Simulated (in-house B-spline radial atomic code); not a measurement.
# Og⁸⁹⁺: symmetry-violating constants of one valence electron

How strongly does Og⁸⁹⁺ (core [Ar] 3d10) respond to a weak charge, an electron EDM and a larger nucleus? Each constant is a sum over states, at Dirac-Hartree-Fock, with RPA, and on Brueckner orbitals.

The numbers are computed with an in-house B-spline radial atomic code, version 1 (Dirac-Hartree-Fock, RPA and Brueckner orbitals, sums over states, B-spline basis), except any that are marked as measured or tabulated.

### 1 The system

```
element     : oganesson (Z = 118)
charge      : +89
closed core : [Ar] 3d10
nucleus     : mass number 295, rms radius 6.135 fm
note        : configuration taken from the isoelectronic series
```

### 2 The run

Settings of the run, as the program recorded them:

```ini
basis_form = 2
Z = 118
core_configuration = [Ar] 3d10
rms_radius = 6.1351936736526005
mass_number = 295
speed_of_light = 137.035999084
box_radius = 0.778
lmax = 6
intervals = 51
virtual_cutoff = 27848.0
```

Launch:

```bash
$ python run_mb.py task.json out
```

The settings stand in task.json.

From the run's result record (rounded, not every field):

```text
{
  "status": "converged",
  "levels_used [hartree]": {
    "4s1/2": [-353.1129, -353.2098],
    "5s1/2": [-210.9102, -210.9451],
    "6s1/2": [-137.8447, -137.8642],
    "4p1/2": [-345.1472, -345.2591],
    "5p1/2": [-207.0159, -207.0566],
    "6p1/2": [-135.7276, -135.7505],
    "4p3/2": [-295.0325, -295.103],
    "5p3/2": [-183.0957, -183.1256],
    "6p3/2": [-119.4946, -119.5152],
    "4d3/2": [-283.5104, -283.6008],
    "5d3/2": [-177.4921, -177.5289],
    "6d3/2": [-116.7853, -116.8101],
    "4d5/2": [-275.0502, -275.1276],
    "5d5/2": [-173.2579, -173.2891],
    "6d5/2": [-113.5732, -113.5948]
  },
  "lowest_core_excitation [hartree]": 155.514
}
```

It took 15 s on 1 thread of Arm Neoverse V1, shared host; peak memory 0.2 GiB.


Valence levels (eV):

| state | DHF | Brueckner | shift |
| --- | --- | --- | --- |
| 4s1/2 | -9608.69 | -9611.33 | -2.64 |
| 5s1/2 | -5739.16 | -5740.11 | -0.949 |
| 6s1/2 | -3750.94 | -3751.48 | -0.531 |
| 4p1/2 | -9391.93 | -9394.98 | -3.04 |
| 5p1/2 | -5633.19 | -5634.30 | -1.11 |
| 6p1/2 | -3693.34 | -3693.96 | -0.624 |
| 4p3/2 | -8028.24 | -8030.16 | -1.92 |
| 5p3/2 | -4982.29 | -4983.10 | -0.814 |
| 6p3/2 | -3251.61 | -3252.18 | -0.561 |

### 3 Weak-charge mixing

In the record:

```text
{
  "pnc": [
    ["5s1/2", "4s1/2", 0.22603, 0.22531, 0.22554],
    ["4d3/2", "4s1/2", 1.7467, 1.7451, 1.75],
    ["5p1/2", "4p1/2", 0.25886, 0.26132, 0.26224],
    ["4p3/2", "4p1/2", 1.8812, 1.884, 1.8891],
    ["6s1/2", "4s1/2", 0.12789, 0.12641, 0.12653]
  ]
}
```

Size of E1 per unit weak charge (10⁻¹¹ e bohr):

| pair of states | DHF | RPA | Brueckner + RPA |
| --- | --- | --- | --- |
| 5s1/2 – 4s1/2 | 0.2260 | 0.2253 | 0.2255 |
| 4d3/2 – 4s1/2 | 1.747 | 1.745 | 1.750 |
| 5p1/2 – 4p1/2 | 0.2589 | 0.2613 | 0.2622 |
| 4p3/2 – 4p1/2 | 1.881 | 1.884 | 1.889 |
| 6s1/2 – 4s1/2 | 0.1279 | 0.1264 | 0.1265 |

### 4 Electron EDM and scalar-pseudoscalar coupling

From the result record:

```text
{
  "edm": [
    ["4s1/2", 2203.2, 2204.9, 2211.1, -21.532, -21.555, -21.615],
    ["5s1/2", 3591.5, 3643.7, 3651.2, -35.179, -35.697, -35.771],
    ["4p1/2", -2258.5, -2260.9, -2267.1, 22.075, 22.105, 22.166],
    ["5p1/2", -3661.4, -3715.4, -3722.9, 35.865, 36.402, 36.476]
  ]
}
```

Enhancement factor of the electron EDM:

| state | DHF | RPA | Brueckner + RPA |
| --- | --- | --- | --- |
| 4s1/2 | 2203 | 2205 | 2211 |
| 5s1/2 | 3592 | 3644 | 3651 |
| 4p1/2 | -2258 | -2261 | -2267 |
| 5p1/2 | -3661 | -3715 | -3723 |

### 5 Field shifts

The record's fields for this part:

```text
{
  "field_shift [state, GHz/fm^2 (three levels)]": [
    ["4s1/2", 224850.0, 220930.0, 221160.0],
    ["5s1/2", 104440.0, 102470.0, 102540.0],
    ["4p1/2", 68536.0, 59301.0, 59381.0],
    ["5p1/2", 32362.0, 28102.0, 28126.0],
    ["4p3/2", 0.50455, -4695.6, -4701.8],
    ["5p3/2", 0.25724, -2274.0, -2275.9],
    ["4d3/2", 0.01221, -4057.5, -4062.7],
    ["5d3/2", 0.0069183, -1980.0, -1981.2],
    ["4d5/2", 2.1331e-07, -3357.1, -3360.1],
    ["5d5/2", 1.5629e-07, -1643.2, -1643.9]
  ]
}
```

Field-shift constants (GHz/fm²):

| state | DHF | RPA | Brueckner + RPA |
| --- | --- | --- | --- |
| 4s1/2 | 224850 | 220930 | 221160 |
| 5s1/2 | 104440 | 102470 | 102540 |
| 4p1/2 | 68536 | 59301 | 59381 |
| 5p1/2 | 32362 | 28102 | 28126 |
| 4p3/2 | 0.5046 | -4696 | -4702 |
| 5p3/2 | 0.2572 | -2274 | -2276 |
| 4d3/2 | 0.01221 | -4058 | -4063 |
| 5d3/2 | 0.006918 | -1980 | -1981 |

### 6 Results

| quantity | value |
| --- | --- |
| E1 (5s1/2 – 4s1/2) per unit weak charge | 0.2255 × 10⁻¹¹ e bohr |
| EDM enhancement, 4s1/2 | 2211 |
| atomic EDM per C_SP and nucleon, 4s1/2 | -21.61 × 10⁻²⁰ e cm |
| field shift, 4s1/2 | 221160 GHz/fm² |

For 5s1/2 – 4s1/2 core polarisation (RPA) moves the amplitude by -0.32 % and the Brueckner orbitals by a further +0.10 %. The EDM enhancement of 4s1/2 is 2211, so in that state the EDM exceeds the electron's own. These effects come from s and p1/2 electrons at the nucleus and grow steeply with Z. 4p3/2 has no density at the nucleus, so its DHF field shift is near zero; the RPA value, -4696 GHz/fm², comes from the core's response and has the opposite sign to that of the s states. Breit, QED, the neutron skin and higher orders are left out.
